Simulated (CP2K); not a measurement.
**C2H5AlFN (SMILES CC#[N+][AlH2-][F]): PM6**

What is the vertical singlet–triplet gap of C2H5AlFN at PM6? 

The calculation is run with CP2K 2026.2.

4 further runs of the same task are left out: 1 that didn't finish, 3 set aside as unsound or not needed.

### 1 The system as given

C2H5AlFN has 10 atoms, charge 0, and is taken as a singlet. As SMILES, `CC#[N+][AlH2-][F]`. Geometry: a GFN2-xTB relaxation, a rough one for these elements and not checked as a minimum.

Bond lengths: C1–C2 1.422 Å, C2–N3 1.144 Å, N3–Al4 2.010 Å, Al4–F5 1.659 Å, C1–H6 1.090 Å, C1–H7 1.090 Å, C1–H8 1.090 Å, Al4–H9 1.545 Å, Al4–H10 1.545 Å. Some angles: C1–C2–N3 179.7°, C2–N3–Al4 178.8°, N3–Al4–F5 97.4°, C2–C1–H6 109.4°, C2–C1–H7 109.4°, C2–C1–H8 109.5°, N3–Al4–H9 99.3°, N3–Al4–H10 99.3°, F5–Al4–H9 116.8°, F5–Al4–H10 116.5°.

### 2 Energy and gradient at PM6

The input, mol.inp:

```
&GLOBAL
  PROJECT mol
  RUN_TYPE ENERGY_FORCE
  PRINT_LEVEL MEDIUM
&END GLOBAL

&FORCE_EVAL
  METHOD QS
  &DFT
    CHARGE 0
    MULTIPLICITY 1
    &QS
      METHOD PM6
      EPS_DEFAULT 1.0E-10
      &SE
        &COULOMB
          CUTOFF [angstrom] 50
          RC_RANGE [angstrom] 0
        &END COULOMB
        &EXCHANGE
          CUTOFF [angstrom] 50
          RC_RANGE [angstrom] 0
        &END EXCHANGE
      &END SE
    &END QS
    &POISSON
      PERIODIC NONE
      POISSON_SOLVER ANALYTIC
    &END POISSON
    &SCF
      SCF_GUESS ATOMIC
      EPS_SCF 1.0E-07
      MAX_SCF 50
      &OT ON
        MINIMIZER DIIS
        PRECONDITIONER FULL_SINGLE_INVERSE
      &END OT
      &OUTER_SCF
        EPS_SCF 1.0E-07
        MAX_SCF 8
      &END OUTER_SCF
    &END SCF
    &PRINT
      &MOMENTS
        PERIODIC F
        REFERENCE COM
        MAX_MOMENT 1
      &END MOMENTS
      &MO_CUBES
        NLUMO 1
        NHOMO -1
        WRITE_CUBE F
      &END MO_CUBES
      &HIRSHFELD OFF
      &END HIRSHFELD
    &END PRINT
  &END DFT
  &SUBSYS
    # box in angstrom
    &CELL
      ABC [angstrom] 15.2 15.1 12.7
      PERIODIC NONE
    &END CELL
    &COORD
      UNIT bohr
      C     -2.5250520    -3.2842684     0.0123021
      C     -0.8906468    -1.1507487     0.0204657
      N      0.4224483     0.5675603     0.0397976
      Al     2.7879318     3.5404964     0.0410260
      F      1.4775958     5.1026385    -2.3410305
      H     -2.0788688    -4.4956962     1.6170009
      H     -4.4798414    -2.6502275     0.1519151
      H     -2.2698256    -4.3393592    -1.7380945
      H      2.2645344     4.5566588     2.7271016
      H      5.2917623     2.1529272    -0.5304839
    &END COORD
    &TOPOLOGY
      &CENTER_COORDINATES
      &END CENTER_COORDINATES
    &END TOPOLOGY
  &END SUBSYS
  &PRINT
    &FORCES ON
    &END FORCES
  &END PRINT
&END FORCE_EVAL
```

The run is started by

```bash
$ OMP_NUM_THREADS=1 cp2k.psmp -i mol.inp -o mol.out
```

Output:

```text
CP2K| version string:                                       CP2K version 2026.2
[...]
 GLOBAL| Method name                                                        CP2K
[...]
 GLOBAL| Run type                                                   ENERGY_FORCE
[...]
                             - Atoms:                                         10
[...]
                             - Spherical basis functions:                     30
[...]
 Number of electrons:                                                         28
[...]
     1 OT DIIS     0.80E-01    0.0     0.32151156       -31.0852763867 -3.11E+01
[...]
    14 OT DIIS     0.80E-01    0.0     0.00000007       -37.2788977136 -6.18E-13
  *** SCF run converged in    14 steps ***
  Core-core repulsion energy [eV]:                           1699.29902887773460
  Core Hamiltonian energy [eV]:                             -1671.19554433531289
  Two-electron integral energy [eV]:                        -2085.02775995328693
  Electronic energy [eV]:                                   -2713.70942431195635
  Total energy [eV]:                                        -1014.41039543422187
  Atomic reference energy [eV]:                              1013.09307140091732
  Heat of formation [kcal/mol]:                               -30.37821628698907
[...]
 SE_DIPOLE| Moment [Debye]          3.49752695       6.74819109      -1.63975409
 SE_DIPOLE| Derivative [a.u.]       0.00000000       0.00000000       0.00000000
 *** WARNING in qs_scf_post_se.F:140 :: Printing of MO cube files not ***
 *** implemented for Semi-Empirical method.                           ***
 ENERGY| Total FORCE_EVAL ( QS ) energy [hartree]            -37.278897713606050
 FORCES| Atomic forces [hartree/bohr]
 FORCES|   Atom     x               y               z               |f|
 FORCES|      1  1.70235761E-03  1.99458557E-03  2.18030422E-04   2.63133622E-03
 FORCES|      2  4.91770544E-03  7.26201534E-03 -3.57070760E-04   8.77771002E-03
 FORCES|      3  8.97187548E-03  1.00841457E-02  6.95152968E-04   1.35154646E-02
 FORCES|      4 -4.01861592E-04 -6.10253958E-03  4.44785714E-03   7.56213695E-03
 FORCES|      5 -4.16301258E-03  6.39620075E-03 -8.49624596E-03   1.14205190E-02
 FORCES|      6 -1.81744456E-03 -1.00020352E-02  6.80234448E-03   1.22317498E-02
 FORCES|      7 -1.22213438E-02 -1.98159737E-03  4.82835120E-04   1.23903633E-02
 FORCES|      8 -2.56562033E-03 -9.25070950E-03 -7.70329328E-03   1.23084833E-02
 FORCES|      9 -4.89760526E-03  7.01043723E-03  1.01817709E-02   1.32966622E-02
 FORCES|     10  1.04749496E-02 -5.41050294E-03 -6.27138098E-03   1.33539631E-02
 FORCES| Sum    -1.06858966E-15  6.93889390E-17 -5.55111512E-17
 FORCES| Total atomic force                                       1.07227803E-15
[...]
```

Wall time 0.81 s (1 thread of Arm Neoverse V1, shared host).

### 3 The triplet, same level

The input, job.inp:

```
&GLOBAL
   PROJECT job
   RUN_TYPE ENERGY_FORCE
   PRINT_LEVEL MEDIUM
&END GLOBAL

&FORCE_EVAL
   METHOD Quickstep
   &DFT
      MULTIPLICITY 3
      UNRESTRICTED_KOHN_SHAM T
      &QS
         METHOD PM6
         EPS_DEFAULT 1.0E-10
         &SE
            &COULOMB
               CUTOFF [angstrom] 50
               RC_RANGE [angstrom] 0
            &END COULOMB
            &EXCHANGE
               CUTOFF [angstrom] 50
               RC_RANGE [angstrom] 0
            &END EXCHANGE
         &END SE
      &END QS
      &POISSON
         PERIODIC NONE
         POISSON_SOLVER ANALYTIC
      &END POISSON
      # self-consistent field
      &SCF
         SCF_GUESS ATOMIC
         EPS_SCF 1.0E-07
         MAX_SCF 100
         ADDED_MOS 2
         &DIAGONALIZATION
            ALGORITHM STANDARD
         &END DIAGONALIZATION
         &MIXING
            METHOD DIRECT_P_MIXING
            ALPHA 0.4
         &END MIXING
      &END SCF
      &PRINT
         &MOMENTS
            PERIODIC F
            REFERENCE COM
            MAX_MOMENT 1
         &END MOMENTS
         &MO ON
            ENERGIES T
            OCCUPATION_NUMBERS T
            NDIGITS 6
            &EACH
               QS_SCF 0
            &END EACH
            ADD_LAST NUMERIC
         &END MO
         &HIRSHFELD OFF
         &END HIRSHFELD
      &END PRINT
   &END DFT
   # structure
   &SUBSYS
      # box in angstrom
      &CELL
         ABC 15.2 15.1 12.7
         PERIODIC NONE
      &END CELL
      &COORD
         UNIT bohr
         C     -2.5250520    -3.2842684     0.0123021
         C     -0.8906468    -1.1507487     0.0204657
         N      0.4224483     0.5675603     0.0397976
         Al     2.7879318     3.5404964     0.0410260
         F      1.4775958     5.1026385    -2.3410305
         H     -2.0788688    -4.4956962     1.6170009
         H     -4.4798414    -2.6502275     0.1519151
         H     -2.2698256    -4.3393592    -1.7380945
         H      2.2645344     4.5566588     2.7271016
         H      5.2917623     2.1529272    -0.5304839
      &END COORD
      &TOPOLOGY
         &CENTER_COORDINATES
         &END CENTER_COORDINATES
      &END TOPOLOGY
   &END SUBSYS
   # extra output
   &PRINT
      &FORCES ON
      &END FORCES
   &END PRINT
&END FORCE_EVAL
```

The run is started by

```bash
$ OMP_NUM_THREADS=1 cp2k.psmp -i job.inp -o job.out
```

Output:

```text
CP2K| version string:                                       CP2K version 2026.2
[...]
 GLOBAL| Method name                                                        CP2K
[...]
 GLOBAL| Run type                                                   ENERGY_FORCE
[...]
                             - Atoms:                                         10
[...]
                             - Spherical basis functions:                     30
[...]
 Number of electrons:                                                         15
[...]
     1 P_Mix/Diag. 0.40E+00    0.0     0.42042794       -30.3415603161 -3.03E+01
[...]
    74 DIIS/Diag.  0.16E-05    0.0     0.00000010       -37.0795768806 -3.17E-11
  *** SCF run converged in    74 steps ***
  Core-core repulsion energy [eV]:                           1699.29902887773460
  Core Hamiltonian energy [eV]:                             -1675.33167538926477
  Two-electron integral energy [eV]:                        -2065.90790645052539
  Electronic energy [eV]:                                   -2708.28562861452792
  Total energy [eV]:                                        -1008.98659973679298
  Atomic reference energy [eV]:                              1013.09307140091732
  Heat of formation [kcal/mol]:                                94.69749373374161
[...]
 SE_DIPOLE| Moment [Debye]         -1.16366695       1.75281335      -2.26249336
 SE_DIPOLE| Derivative [a.u.]       0.00000000       0.00000000       0.00000000
 ENERGY| Total FORCE_EVAL ( QS ) energy [hartree]            -37.079576880605600
 FORCES| Atomic forces [hartree/bohr]
 FORCES|   Atom     x               y               z               |f|
 FORCES|      1  9.23814220E-03  8.29746348E-03  5.43484530E-03   1.35546566E-02
 FORCES|      2 -1.04197282E-01 -1.35467582E-01 -2.59860973E-03   1.70924814E-01
 FORCES|      3  1.46808007E-01  1.80551026E-01  7.81616291E-03   2.32835470E-01
 FORCES|      4 -7.64691588E-02 -3.81787884E-02 -4.15773055E-02   9.50464332E-02
 FORCES|      5  6.63664739E-03  7.27516541E-03  7.77509403E-04   9.87813956E-03
 FORCES|      6 -1.93513161E-03 -9.58687270E-03  5.50359039E-03   1.12224048E-02
 FORCES|      7 -1.07438494E-02 -7.35726785E-04 -1.66858199E-03   1.08975117E-02
 FORCES|      8 -2.56644247E-03 -6.38031996E-03 -7.99363537E-03   1.05448241E-02
 FORCES|      9 -2.49960849E-03  1.24150534E-02  3.75828422E-02   3.96591934E-02
 FORCES|     10  3.57286766E-02 -1.81894184E-02 -3.27681769E-03   4.02259967E-02
 FORCES| Sum    -2.70616862E-16  1.64451786E-15  2.22044605E-16
 FORCES| Total atomic force                                       1.68136143E-15
[...]
```

Run time: 0.48 s. Hardware: 1 thread of Arm Neoverse V1, shared host.

### 4 What came out

Level: PM6.

| quantity | value |
| --- | --- |
| singlet: total energy | -37.27890 Eh |
| singlet: dipole moment | 7.78 D |
| singlet: heat of formation at this unrelaxed shape | -30.4 kcal/mol |
| singlet: largest force on an atom | 0.695 eV/Å |
| triplet: total energy | -37.07958 Eh |
| triplet: dipole moment | 3.09 D |
| triplet: HOMO energy (highest over α and β) | -6.41 eV |
| triplet: LUMO energy (lowest over α and β) | -5.48 eV |
| triplet: heat of formation at this unrelaxed shape | 94.7 kcal/mol |
| triplet: largest force on an atom | 11.973 eV/Å |
| vertical energy of the triplet above the singlet | 5.424 eV |

In words: At this shape the triplet lies 5.42 eV (125 kcal/mol) above the singlet. The largest force (singlet) is 0.69 eV/Å: the shape isn't a stationary point for this species at this level.
